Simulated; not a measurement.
# BeTlAg: what a guessed cell relaxes into

Where does this trial cell of BeTlAg go when cell and atoms are let free?

Computed with an electronic-structure code (DFT PBE, scalar-relativistic, plane waves, PAW, unless a step's input says otherwise).

## Step 1: The structure to begin with

Symmetry: P3m1, No. 156, trigonal system. The conventional cell has a = 2.895 Å, b = 2.895 Å, c = 7.525 Å, α = 90.00°, β = 90.00°, γ = 120.00°. Around Be (site symmetry 3m) lie 3 Ag at 2.65 Å and 6 Be at 2.90 Å and 3 Tl at 2.94 Å. Around Tl (site symmetry 3m) lie 6 Tl at 2.90 Å and 3 Be at 2.94 Å. Ag (site symmetry 3m) is surrounded by 3 Be at 2.65 Å and 6 Ag at 2.90 Å.

Structure file:

```
CELL_PARAMETERS angstrom
2.89511 0.00000 0.00000
-1.44755 2.50724 0.00000
0.00000 0.00000 7.52544
ATOMIC_POSITIONS crystal
Be 0.66667 0.33333 0.67841
Tl 0.00000 0.00000 0.00000
Ag 0.33333 0.66667 0.40566
```

Recipe of the guess: close-packed layers stacked ABC|A (P3m1, No. 156). Lengths come from tabulated atomic sizes and are only a guess.

## Step 2: The guess as it stands, on a coarse mesh

Contents of input.yaml:

```yaml
crystal:
  lattice:
    - [2.89510779, 0.0, 0.0]
    - [-1.4475539, 2.5072369, 0.0]
    - [0.0, 0.0, 7.52543789]
  atoms:
    - { symbol: Be, position: [0.66666667, 0.33333333, 0.67841423] }
    - { symbol: Tl, position: [0.0, 0.0, 0.0] }
    - { symbol: Ag, position: [0.33333333, 0.66666667, 0.40566036] }
basis:
  ecutwfc: 420
kpoints:
  mp_grid: { grid: [6, 6, 2] }
hamiltonian:
  xc: pbe
scf:
  occupations: { method: gaussian, width: 0.1 }
  lower_state_search: "off"
output:
  forces: true
  stress: true
  eigenvalues: true
```

The run is started by

```bash
$ dft run input.yaml --threads 1 --pin off --max-ram 2560MiB --backend cpu --events-out ev --progress --plain --runs-dir out
```

Standard output, shortened:

```text
[...]
SCF converged after 9 iterations
Free energy (F): -19125.360558 eV
[...]
E sigma→0 (E₀):  -19125.353838 eV
Entropy (-TS):   -0.013440 eV (-4.480 meV/atom)
Fermi energy:    12.042257 eV
[...]
--- Forces (eV/Å), atoms counted from 1 ---
  atom   1  Be    -0.00000000     0.00000000    -0.32432991
  atom   2  Tl    -0.00000000    -0.00000000    -0.26008656
  atom   3  Ag     0.00000000     0.00000000     0.58437291
[...]
--- Stress (GPa, compression-positive) ---
       13.066422       0.000000       0.000000
        0.000000      13.066422       0.000000
        0.000000       0.000000      -5.372015
  P = ⅓ Tr σ = 6.9203 GPa (69.203 kbar)
--- Band table (eV; the first three rows and the last of 14) ---
  k-point 0: bands = ["-80.1508", "-43.6226", "-43.5568", "-43.5568", "-0.8140", "0.0864", "0.0864", "1.0959", "1.0959", "1.7418", "5.3352", "6.3958", "7.2721", "7.2721", "7.3963", "8.2353", "8.2353", "14.0887", "16.0022", "21.5690", "21.5690"]
[...]
```

Run time: 2.2 s. Hardware: 1 thread of Arm Neoverse V1, shared host; peak memory 0.3 GiB.

Read-out: pressure 6.9 GPa, largest force 0.58 eV/Å, gap on this mesh none (metal). A guess like this is first relaxed loosely on the coarse mesh.

## Step 3: A loose first relaxation

Edit input.yaml of step 2 so:

```diff
@@ -22 +22,6 @@
   eigenvalues: true
+relax:
+  adjacent_minimum: "off"
+  f_tol: 0.04
+  max_steps: 70
+  cell: { stress_tol: 0.4 }
```

The run is started by

```bash
$ dft run input.yaml --threads 1 --pin off --max-ram 2560MiB --backend cpu --events-out ev --progress --plain --runs-dir out
```

Standard output:

```text
Warning: RAYON_NUM_THREADS=1 ignored (pool sized by the plan → 1); use --threads N
Engine: dft, aarch64-unknown-linux-gnu
Pseudopotentials: kind: paw
Pseudopotential: Be, paw, valence charge 2, recommended cutoff 420 eV (normal), Be.paw
Pseudopotential: Tl, paw, valence charge 13, recommended cutoff 420 eV (normal), Tl.paw
Pseudopotential: Ag, paw, valence charge 19, recommended cutoff 420 eV (normal), Ag.paw
Functional definition: PBE
  parameter kappa = 0.804
  parameter beta = 0.06672455060314922
  exchange = pbe_x(kappa = kappa, mu = beta*pi^2/3)
  correlation = pbe_c(beta = beta)
Crystal: 3 atoms, lattice volume = 54.625 Å³
Basis set: ecut = 420 eV, 1069 PW (Γ), exchange–correlation on 40×40×108 points (8 copies of the dense FFT grid, shifted against one another)
Bands: 21, of which v1, the nominal top of the filled ones, is band 17 counted from 1 (16 counted from 0)
Symmetry: 6 space group operations
Space group: P3m1 (ITA 156), of the structure as read, at distance tolerance 3.8e-5 Å
k-points: 14 of 72 (time reversal used)
Non-local potential: Be, projectors of the file, l = 0: 2, l = 1: 2, l = 2: 1
Non-local potential: Tl, projectors of the file, l = 0: 2, l = 1: 2, l = 2: 2, l = 3: 1
Non-local potential: Ag, projectors of the file, l = 0: 3, l = 1: 2, l = 2: 2, l = 3: 1
PAW form: soft (Blöchl's): semilocal exchange-correlation on the pseudo side does not see the compensation charge
PAW one-centre angular grid: Be, 110 points (default); XC on 64 Gauss nodes
PAW one-centre angular grid: Tl, 590 points (default); XC on 64 Gauss nodes
PAW one-centre angular grid: Ag, 590 points (default); XC on 64 Gauss nodes
Initial density: superposition of atomic densities (neutral atoms: chi_scale 0, normalization atom), corrected by the library's trained network
Initial wavefunctions: pseudopotential atomic-orbital guess
Functional: x = pbe(κ = 0.804, μ = 0.2195149727645171), c = pbe(β = 0.06672455060314922)
SCF iter   1: F=—  HF=-19125.382485 eV  |F-HF|=—  |Δ(HF+E_count)|=         —  Δρ=6.28e-3  dr2=1.85e-1  ethr=1.77e-3  ⟨swp⟩=5.4  Hψ=1343  notcnv=0
preconditioner: auto → none  [insulator: Δε(μ)=0.115 eV  Ē_g=11.097 eV  σ=0.100 eV  W_gap=0.58  n_scr=12 (ndim 8)  ℏωp=25.6 eV  f_vac=0.000  D(μ)=1.46/eV (n_scr^D=4)  ε∞_Penn≈6.3]
SCF iter   2: F=—  HF=-19125.390782 eV  |F-HF|=—  |Δ(HF+E_count)|=   8.30e-3  Δρ=7.14e-3  dr2=2.66e-1  ethr=5.45e-4  ⟨swp⟩=1.9  Hψ=444  notcnv=0
SCF iter   3: F=—  HF=-19125.361958 eV  |F-HF|=—  |Δ(HF+E_count)|=   2.88e-2  Δρ=2.30e-3  dr2=1.14e-2  ethr=5.45e-4  ⟨swp⟩=2.0  Hψ=344  notcnv=0
SCF iter   4: F=—  HF=-19125.361208 eV  |F-HF|=—  |Δ(HF+E_count)|=   7.49e-4  Δρ=1.15e-3  dr2=4.91e-3  ethr=3.34e-5  ⟨swp⟩=2.5  Hψ=563  notcnv=0
SCF iter   5: F=—  HF=-19125.360558 eV  |F-HF|=—  |Δ(HF+E_count)|=   6.51e-4  Δρ=4.37e-4  dr2=9.24e-5  ethr=1.44e-5  ⟨swp⟩=1.6  Hψ=308  notcnv=0
SCF iter   6: F=—  HF=-19125.360557 eV  |F-HF|=—  |Δ(HF+E_count)|=   3.78e-7  Δρ=1.90e-4  dr2=2.03e-5  ethr=2.72e-7  ⟨swp⟩=2.1  Hψ=474  notcnv=0
SCF iter   7: F=—  HF=-19125.360558 eV  |F-HF|=—  |Δ(HF+E_count)|=   2.62e-7  Δρ=4.12e-5  dr2=7.69e-7  ethr=5.96e-8  ⟨swp⟩=2.5  Hψ=433  notcnv=0
SCF iter   8: F=—  HF=-19125.360558 eV  |F-HF|=—  |Δ(HF+E_count)|=   2.02e-7  Δρ=1.19e-5  dr2=1.71e-7  ethr=2.94e-10  ⟨swp⟩=5.2  Hψ=1267  notcnv=0
SCF iter   9: F=-19125.360558 eV  HF=-19125.360558 eV  |F-HF|=4.09e-9  |Δ(HF+E_count)|=   2.82e-8  Δρ=2.72e-6  dr2=6.32e-9  ethr=2.94e-10  ⟨swp⟩=4.1  Hψ=1013  notcnv=0
SCF 1 converged in 9 iterations: F = -19125.360558 eV  dr2 = 6.32e-9
relax step   1: F+E_penalty+E_count = -19125.36055778 eV  Δ(F+E_penalty+E_count) = +0.000e0 eV  max|allowed force component| = 5.844e-1 eV/Å  Δτ_max = 0.0000 Å  P = +6.920 GPa  Ω = 54.625 Å³  (9 SCF iters, dr2 threshold 1.00e-7 eV, accepted)
Crystal: 3 atoms, lattice volume = 58.924 Å³
Basis set: ecut = 420 eV, 1153 PW (Γ), exchange–correlation on 40×40×108 points (8 copies of the dense FFT grid, shifted against one another)
Initial density: handed on by an earlier stage of this run
Initial wavefunctions: those handed on with the density
iter 1 solved again at ethr=2.85e-4 eV; its pass at ethr=3.10e-3 eV (dr2=9.68e-2 eV) is discarded
SCF iter   1: F=—  HF=-19125.787311 eV  |F-HF|=—  |Δ(HF+E_count)|=         —  Δρ=7.96e-3  dr2=9.73e-2  ethr=2.85e-4  ⟨swp⟩=1.0  Hψ=1865  notcnv=0
preconditioner: auto → none  [insulator: Δε(μ)=0.309 eV  Ē_g=10.756 eV  σ=0.100 eV  W_gap=0.83  n_scr=10 (ndim 8)  ℏωp=24.7 eV  f_vac=0.000  D(μ)=0.60/eV (n_scr^D=2)  ε∞_Penn≈6.3]
SCF iter   2: F=—  HF=-19125.771049 eV  |F-HF|=—  |Δ(HF+E_count)|=   1.63e-2  Δρ=3.17e-3  dr2=2.28e-2  ethr=2.85e-4  ⟨swp⟩=2.0  Hψ=434  notcnv=0
SCF iter   3: F=—  HF=-19125.768798 eV  |F-HF|=—  |Δ(HF+E_count)|=   2.25e-3  Δρ=2.09e-3  dr2=7.95e-3  ethr=6.69e-5  ⟨swp⟩=2.4  Hψ=575  notcnv=0
SCF iter   4: F=—  HF=-19125.767715 eV  |F-HF|=—  |Δ(HF+E_count)|=   1.08e-3  Δρ=1.07e-3  dr2=6.21e-4  ethr=2.34e-5  ⟨swp⟩=1.6  Hψ=320  notcnv=0
SCF iter   5: F=—  HF=-19125.767717 eV  |F-HF|=—  |Δ(HF+E_count)|=   1.77e-6  Δρ=3.66e-4  dr2=1.01e-4  ethr=1.83e-6  ⟨swp⟩=2.4  Hψ=448  notcnv=0
SCF iter   6: F=—  HF=-19125.767730 eV  |F-HF|=—  |Δ(HF+E_count)|=   1.31e-5  Δρ=7.41e-5  dr2=1.86e-6  ethr=2.97e-7  ⟨swp⟩=2.0  Hψ=385  notcnv=0
SCF iter   7: F=-19125.767731 eV  HF=-19125.767731 eV  |F-HF|=2.16e-8  |Δ(HF+E_count)|=   6.78e-7  Δρ=1.97e-5  dr2=1.43e-7  ethr=8.82e-10  ⟨swp⟩=5.2  Hψ=1265  notcnv=0
SCF 2 converged in 7 iterations: F = -19125.767731 eV  dr2 = 1.43e-7
relax step   2: F+E_penalty+E_count = -19125.76773070 eV  Δ(F+E_penalty+E_count) = -4.072e-1 eV  max|allowed force component| = 4.975e-1 eV/Å  Δτ_max = 0.0905 Å  P = +0.402 GPa  Ω = 58.924 Å³  energy of the carried Pulay correction = -1.523e-3 eV  (7 SCF iters, dr2 threshold 3.00e-7 eV, accepted)
Crystal: 3 atoms, lattice volume = 58.088 Å³
Basis set: ecut = 420 eV, 1115 PW (Γ), exchange–correlation on 40×40×108 points (8 copies of the dense FFT grid, shifted against one another)
iter 1 solved again at ethr=3.32e-4 eV; its pass at ethr=3.10e-3 eV (dr2=1.13e-1 eV) is discarded
SCF iter   1: F=—  HF=-19125.982942 eV  |F-HF|=—  |Δ(HF+E_count)|=         —  Δρ=1.20e-2  dr2=1.14e-1  ethr=3.32e-4  ⟨swp⟩=1.0  Hψ=1771  notcnv=0
preconditioner: auto → Kerker (q_TF=auto, 2.495 Å⁻¹)  [metal: Δε(μ)=0.053 eV  Ē_g=10.663 eV  σ=0.100 eV  W_gap=0.29  n_scr=10 (ndim 8)  ℏωp=24.8 eV  f_vac=0.000  D(μ)=1.98/eV (n_scr^D=10)]
SCF iter   2: F=—  HF=-19125.958807 eV  |F-HF|=—  |Δ(HF+E_count)|=   2.41e-2  Δρ=5.15e-3  dr2=2.22e-2  ethr=3.32e-4  ⟨swp⟩=2.0  Hψ=444  notcnv=0
SCF iter   3: F=—  HF=-19125.954654 eV  |F-HF|=—  |Δ(HF+E_count)|=   4.15e-3  Δρ=2.19e-3  dr2=5.49e-3  ethr=6.54e-5  ⟨swp⟩=1.2  Hψ=323  notcnv=0
SCF iter   4: F=—  HF=-19125.953620 eV  |F-HF|=—  |Δ(HF+E_count)|=   1.03e-3  Δρ=4.15e-4  dr2=2.50e-4  ethr=1.61e-5  ⟨swp⟩=2.1  Hψ=361  notcnv=0
SCF iter   5: F=—  HF=-19125.953606 eV  |F-HF|=—  |Δ(HF+E_count)|=   1.40e-5  Δρ=1.21e-4  dr2=9.90e-6  ethr=7.36e-7  ⟨swp⟩=2.0  Hψ=390  notcnv=0
SCF iter   6: F=—  HF=-19125.953606 eV  |F-HF|=—  |Δ(HF+E_count)|=   2.06e-7  Δρ=3.01e-5  dr2=1.42e-6  ethr=2.91e-8  ⟨swp⟩=2.5  Hψ=532  notcnv=0
SCF iter   7: F=-19125.953606 eV  HF=-19125.953606 eV  |F-HF|=8.61e-8  |Δ(HF+E_count)|=   1.14e-7  Δρ=9.24e-6  dr2=1.37e-7  ethr=8.82e-10  ⟨swp⟩=5.0  Hψ=1189  notcnv=0
SCF 3 converged in 7 iterations: F = -19125.953606 eV  dr2 = 1.37e-7
relax step   3: F+E_penalty+E_count = -19125.95360563 eV  Δ(F+E_penalty+E_count) = -1.859e-1 eV  max|allowed force component| = 3.261e-1 eV/Å  Δτ_max = 0.1334 Å  P = +1.459 GPa  Ω = 58.088 Å³  energy of the carried Pulay correction = -1.236e-3 eV  (7 SCF iters, dr2 threshold 3.00e-7 eV, accepted)
[... 10 lines left out ...]
relax step   4: F+E_penalty+E_count = -19126.06995402 eV  Δ(F+E_penalty+E_count) = -1.163e-1 eV  max|allowed force component| = 3.683e-1 eV/Å  Δτ_max = 0.0345 Å  P = +0.322 GPa  Ω = 57.370 Å³  energy of the carried Pulay correction = -9.859e-4 eV  (6 SCF iters, dr2 threshold 3.00e-7 eV, accepted)
[... 12 lines left out ...]
relax step   5: F+E_penalty+E_count = -19126.10546372 eV  Δ(F+E_penalty+E_count) = -3.551e-2 eV  max|allowed force component| = 8.421e-2 eV/Å  Δτ_max = 0.1230 Å  P = +0.516 GPa  Ω = 55.566 Å³  energy of the carried Pulay correction = -3.435e-4 eV  (7 SCF iters, dr2 threshold 3.00e-7 eV, accepted)
[... 11 lines left out ...]
relax step   6: F+E_penalty+E_count = -19126.11006024 eV  Δ(F+E_penalty+E_count) = -4.597e-3 eV  max|allowed force component| = 6.258e-2 eV/Å  Δτ_max = 0.0249 Å  P = +0.021 GPa  Ω = 56.147 Å³  energy of the carried Pulay correction = -5.526e-4 eV  (6 SCF iters, dr2 threshold 3.00e-7 eV, accepted)
[... 10 lines left out ...]
relax step   7: F+E_penalty+E_count = -19126.11235507 eV  Δ(F+E_penalty+E_count) = -2.295e-3 eV  max|allowed force component| = 3.818e-2 eV/Å  Δτ_max = 0.0114 Å  P = -0.514 GPa  Ω = 56.633 Å³  energy of the carried Pulay correction = -7.257e-4 eV  (5 SCF iters, dr2 threshold 3.00e-7 eV, accepted)
[... 9 lines left out ...]
relax step   8: F+E_penalty+E_count = -19126.11378833 eV  Δ(F+E_penalty+E_count) = -1.433e-3 eV  max|allowed force component| = 2.163e-2 eV/Å  Δτ_max = 0.0097 Å  P = +0.051 GPa  Ω = 56.050 Å³  energy of the carried Pulay correction = -5.177e-4 eV  (5 SCF iters, dr2 threshold 3.00e-7 eV, accepted)
Basis set: ecut = 420 eV, 1089 PW (Γ), exchange–correlation on 48×48×90 points (8 copies of the dense FFT grid, shifted against one another)
Initial wavefunctions: pseudopotential atomic-orbital guess (no wavefunctions were taken with the density)
iter 1 solved again at ethr=5.13e-7 eV; its pass at ethr=3.10e-3 eV (dr2=1.74e-4 eV) is discarded
SCF iter   1: F=—  HF=-19126.115566 eV  |F-HF|=—  |Δ(HF+E_count)|=         —  Δρ=3.87e-4  dr2=5.16e-6  ethr=5.13e-7  ⟨swp⟩=2.9  Hψ=2017  notcnv=0
preconditioner: auto → Resta (q_TF=auto, 2.510 Å⁻¹)  ε∞=6.4  [insulator: Δε(μ)=0.176 eV  Ē_g=10.852 eV  σ=0.100 eV  W_gap=0.64  n_scr=22 (ndim 8)  ℏωp=25.3 eV  f_vac=0.000  D(μ)=1.84/eV (n_scr^D=10)  ε∞_Penn≈6.4]
SCF iter   2: F=—  HF=-19126.115731 eV  |F-HF|=—  |Δ(HF+E_count)|=   1.65e-4  Δρ=1.98e-4  dr2=1.71e-6  ethr=1.52e-8  ⟨swp⟩=2.3  Hψ=457  notcnv=0
SCF iter   3: F=—  HF=-19126.115774 eV  |F-HF|=—  |Δ(HF+E_count)|=   4.26e-5  Δρ=3.80e-5  dr2=2.72e-7  ethr=5.03e-9  ⟨swp⟩=2.0  Hψ=432  notcnv=0
SCF iter   4: F=—  HF=-19126.115775 eV  |F-HF|=—  |Δ(HF+E_count)|=   1.13e-6  Δρ=4.04e-6  dr2=4.34e-9  ethr=8.01e-10  ⟨swp⟩=2.0  Hψ=516  notcnv=0
SCF iter   5: F=-19126.115775 eV  HF=-19126.115775 eV  |F-HF|=4.37e-11  |Δ(HF+E_count)|=   4.92e-9  Δρ=5.44e-7  dr2=2.28e-10  ethr=5.65e-12  ⟨swp⟩=4.1  Hψ=1066  notcnv=0
SCF 9 converged in 5 iterations: F = -19126.115775 eV  dr2 = 2.28e-10
relax step   9: F+E_penalty+E_count = -19126.11577507 eV  Δ(F+E_penalty+E_count) = -1.987e-3 eV  max|allowed force component| = 2.139e-2 eV/Å  Δτ_max = 0.0000 Å  P = +0.098 GPa  Ω = 56.050 Å³  stress off target by 1.04e-1 GPa  SCF on the basis re-selected at this cell (its energy is not comparable with the rows above)  (5 SCF iters)
basis re-selected at this cell: Δ(F+E_penalty+E_count) = -1.987e-3 eV, ΔP = +0.047 GPa vs the last step (what re-selecting the basis moved, of the pressure what is left beyond the Pulay correction that the steps carried, after the strain that the cell walked since its last selection, with what the two solves' SCF thresholds leave and, on support functions, any second-order correction that the steps lacked; it is no measure of the basis error at this ecutwfc). The dense FFT grid was sized anew with the basis: this SCF ran on 24×24×45 points, the steps before it on 20×20×54, so part of this shift can come from that change (see relax.cell in the input reference). This SCF's stress stands 1.04e-1 GPa from its target on what of the cell is left free (relax.cell.stress_tol is 4.00e-1 GPa) and its largest allowed force component is 2.14e-2 eV/Å (relax.f_tol is 4.00e-2 eV/Å): within both
SCF converged after 5 iterations
Free energy (F): -19126.115775 eV
Harris-Foulkes:  -19126.115775 eV  (|F-HF|=4.37e-11)
Internal energy: -19126.106571 eV  (E = F + TS)
E sigma→0 (E₀):  -19126.111173 eV
Entropy (-TS):   -0.009204 eV (-3.068 meV/atom)
Fermi energy:    11.837679 eV
--- Per-component energies (eV) ---
  E_band       = -308.614963
  E_kinetic    = 878.317603
  E_local      = -4065.176833  (includes V_loc(G=0)·N_el)
  E_nonlocal   = 400.542820
  E_hartree    = 1779.944431
  E_xc         = -433.721120
  E_vxc        = -395.949424  (∫ρ·V_xc dr)
  E_paw        = -14125.964731  (= ΣΔE_a)
  E_vpaw       = -686.238093  (= ΣTr[D̂ρ^β])
  E_aug_tail   = 0.000341  (compensation charges beyond the density's cutoff)
  E_ewald      = -3560.049082
  E_smearing   = -0.009204  (= −TS)
  E_closure    = -0.000000  (closes the sum)
  Σ components = -19126.115775   (vs F -19126.115775, Δ=0.00e0)
--- Forces (eV/Å), atoms counted from 1 ---
  atom   1  Be    -0.00000000     0.00000000     0.01582794
  atom   2  Tl     0.00000000     0.00000000     0.00556623
  atom   3  Ag     0.00000000     0.00000000    -0.02138892
  max |Σ_I F_I| component: 5.25e-6 eV/Å
--- Stress (GPa, compression-positive) ---
        0.103604       0.000000      -0.000000
        0.000000       0.103604       0.000000
       -0.000000       0.000000       0.086342
  P = ⅓ Tr σ = 0.0978 GPa (0.978 kbar)
--- Band table (eV; the first three rows and the last of 14) ---
  k-point 0: bands = ["-80.6910", "-44.1975", "-44.1134", "-44.1134", "-0.3401", "-0.0101", "-0.0101", "0.5143", "0.5143", "1.7413", "5.5686", "6.8226", "6.8226", "6.8844", "7.3453", "7.3453", "7.7461", "17.0233", "19.0003", "19.0003", "19.8871"]
  k-point 1: bands = ["-80.6910", "-44.1975", "-44.1134", "-44.1134", "-0.3392", "-0.0104", "-0.0104", "0.5141", "0.5141", "2.0073", "4.5805", "6.2503", "6.8254", "6.8254", "7.3460", "7.3460", "10.8869", "13.2364", "18.8984", "18.8984", "22.4868"]
  k-point 2: bands = ["-80.6903", "-44.1964", "-44.1233", "-44.1159", "-0.2200", "0.0024", "0.1860", "0.3365", "0.4815", "2.2826", "5.9118", "6.5461", "6.8039", "7.0406", "7.3108", "7.6905", "8.4671", "16.5552", "17.5869", "18.0330", "19.9249"]
  k-point 13: bands = ["-80.6880", "-44.1925", "-44.1417", "-44.1412", "0.0604", "0.0854", "0.2200", "0.2259", "0.4103", "6.1952", "6.2096", "6.9071", "6.9130", "7.0772", "8.5510", "10.6372", "10.9230", "11.6018", "12.3313", "12.7638", "17.2849"]
--- Relaxed structure (8 steps of the walk, 8 accepted, 1 SCFs on fresh bases) ---
  F+E_penalty+E_count = -19126.11577507 eV   max|allowed force component| = 2.139e-2 eV/Å   (the final SCF, on the basis selected at the relaxed cell)
  cell:  # Å, volume = 56.0497 Å³
    - [3.170235386665279, 3.161084831293779e-9, -2.15529149972503e-33]
    - [-1.585117696070219, 2.745504379247971, 8.28926674597976e-33]
    - [-5.602386346842408e-33, 2.164558361280021e-32, 6.439612577914638]
  atoms:
    - { symbol: Be, position: [0.6666666666666667, 0.3333333333333333, 0.6649639805723772] }
    - { symbol: Tl, position: [-4.178871190675486e-33, -1.4466794330991723e-33, 0.002433983463482802] }
    - { symbol: Ag, position: [0.3333333333333333, 0.6666666666666667, 0.41667662596414035] }
```

It took 19 s on 1 thread of Arm Neoverse V1, shared host; peak memory 0.33 GiB.

The steps of the relaxation:

| step | energy from step 1 (eV/cell) | largest force component (eV/Å) | pressure (GPa) | volume (Å³) |
| --- | --- | --- | --- | --- |
| 1 | 0.0000 | 0.5844 | 6.92 | 54.63 |
| 2 | -0.4072 | 0.4975 | 0.40 | 58.92 |
| 3 | -0.5930 | 0.3261 | 1.46 | 58.09 |
| 4 | -0.7094 | 0.3683 | 0.32 | 57.37 |
| 5 | -0.7449 | 0.0842 | 0.52 | 55.57 |
| 6 | -0.7495 | 0.0626 | 0.02 | 56.15 |
| 7 | -0.7518 | 0.0382 | -0.51 | 56.63 |
| 8 | -0.7532 | 0.0216 | 0.05 | 56.05 |
| 9 | -0.7552 | 0.0214 | 0.10 | 56.05 |

Step 1 is the start. Step 9 repeats the geometry before it on a plane-wave basis chosen anew for that cell, so its energy need not be comparable with the rows above.

|  | before | after | change |
| --- | --- | --- | --- |
| a (Å) | 2.895 | 3.170 | +9.5 % |
| b (Å) | 2.895 | 3.170 | +9.5 % |
| c (Å) | 7.525 | 6.440 | -14.4 % |
| volume (Å³/atom) | 18.21 | 18.68 | +2.6 % |
| shortest distance (Å) | 2.647 | 2.430 | -8.2 % |
| space group (0.01 Å) | P3m1 | P3m1 | same |

The run keeps the 6 symmetry operations of the start, so it could not have lowered the symmetry.

## Step 4: Coarse relaxation, continued

The end of the coarse run is made exact in the group found at a tolerance of 0.06 Å and reduced to its primitive cell.

Contents of input.yaml:

```yaml
crystal:
  lattice:
    - [3.1702353867, 0.0, 0.0]
    - [-1.5851176933, 2.7455043808, 0.0]
    - [0.0, 0.0, 6.4396125779]
  atoms:
    - { symbol: Be, position: [0.6666666667, 0.3333333333, 0.6649639806] }
    - { symbol: Tl, position: [0.0, 0.0, 0.0024339835] }
    - { symbol: Ag, position: [0.3333333333, 0.6666666667, 0.416676626] }
basis:
  ecutwfc: 420
kpoints:
  mp_grid: { grid: [6, 6, 4] }
hamiltonian:
  xc: pbe
scf:
  occupations: { method: gaussian, width: 0.1 }
  lower_state_search: "off"
output:
  forces: true
  stress: true
  eigenvalues: true
relax:
  adjacent_minimum: "off"
  f_tol: 0.04
  max_steps: 70
  cell: { stress_tol: 0.4 }
```

The run is started by

```bash
$ dft run input.yaml --threads 1 --pin off --max-ram 2560MiB --backend cpu --events-out ev --progress --plain --runs-dir out
```

Standard output, shortened:

```text
Warning: RAYON_NUM_THREADS=1 ignored (pool sized by the plan → 1); use --threads N
[...]
Pseudopotentials: kind: paw
Pseudopotential: Be, paw, valence charge 2, recommended cutoff 420 eV (normal), Be.paw
Pseudopotential: Tl, paw, valence charge 13, recommended cutoff 420 eV (normal), Tl.paw
Pseudopotential: Ag, paw, valence charge 19, recommended cutoff 420 eV (normal), Ag.paw
Functional definition: PBE
[...]
Crystal: 3 atoms, lattice volume = 56.050 Å³
[...]
  cell:  # Å, volume = 56.7201 Å³
    - [3.1816034302028737, -2.897096629908862e-11, -8.462118943534198e-19]
    - [-1.5908017150763474, 2.7553493953378845, -8.462118943534341e-19]
    - [-1.7188871152760913e-18, -2.9771998160711113e-18, 6.470153445395967]
  atoms:
    - { symbol: Be, position: [0.6666666666666667, 0.33333333333333337, 0.6647952630252214] }
    - { symbol: Tl, position: [2.080733902154335e-19, 2.080733902154356e-19, 0.0008359027864856704] }
    - { symbol: Ag, position: [0.33333333333333337, 0.6666666666666666, 0.4184434242882929] }
```

Wall time 11 s (1 thread of Arm Neoverse V1, shared host); peak memory 0.35 GiB.

Step by step:

```
step  energy from step 1 (eV/cell)  largest force component (eV/Å)  pressure (GPa)  volume (Å³)
   1                        0.0000                          0.0462            0.57        56.05
   2                       -0.0002                          0.0534           -0.38        57.08
   3                       -0.0013                          0.0061           -0.05        56.72
   4                       -0.0014                          0.0061           -0.05        56.72
```

Step 1 is the start. Step 4 repeats the geometry before it on a plane-wave basis chosen anew for that cell, so its energy need not be comparable with the rows above.

|  | before | after | change |
| --- | --- | --- | --- |
| a (Å) | 3.170 | 3.182 | +0.4 % |
| b (Å) | 3.170 | 3.182 | +0.4 % |
| c (Å) | 6.440 | 6.470 | +0.5 % |
| volume (Å³/atom) | 18.68 | 18.91 | +1.2 % |
| shortest distance (Å) | 2.430 | 2.432 | +0.1 % |
| space group (0.01 Å) | P3m1 | P3m1 | same |

The run keeps the 6 symmetry operations of the start, so it could not have lowered the symmetry.

[end of part 1 of 2]
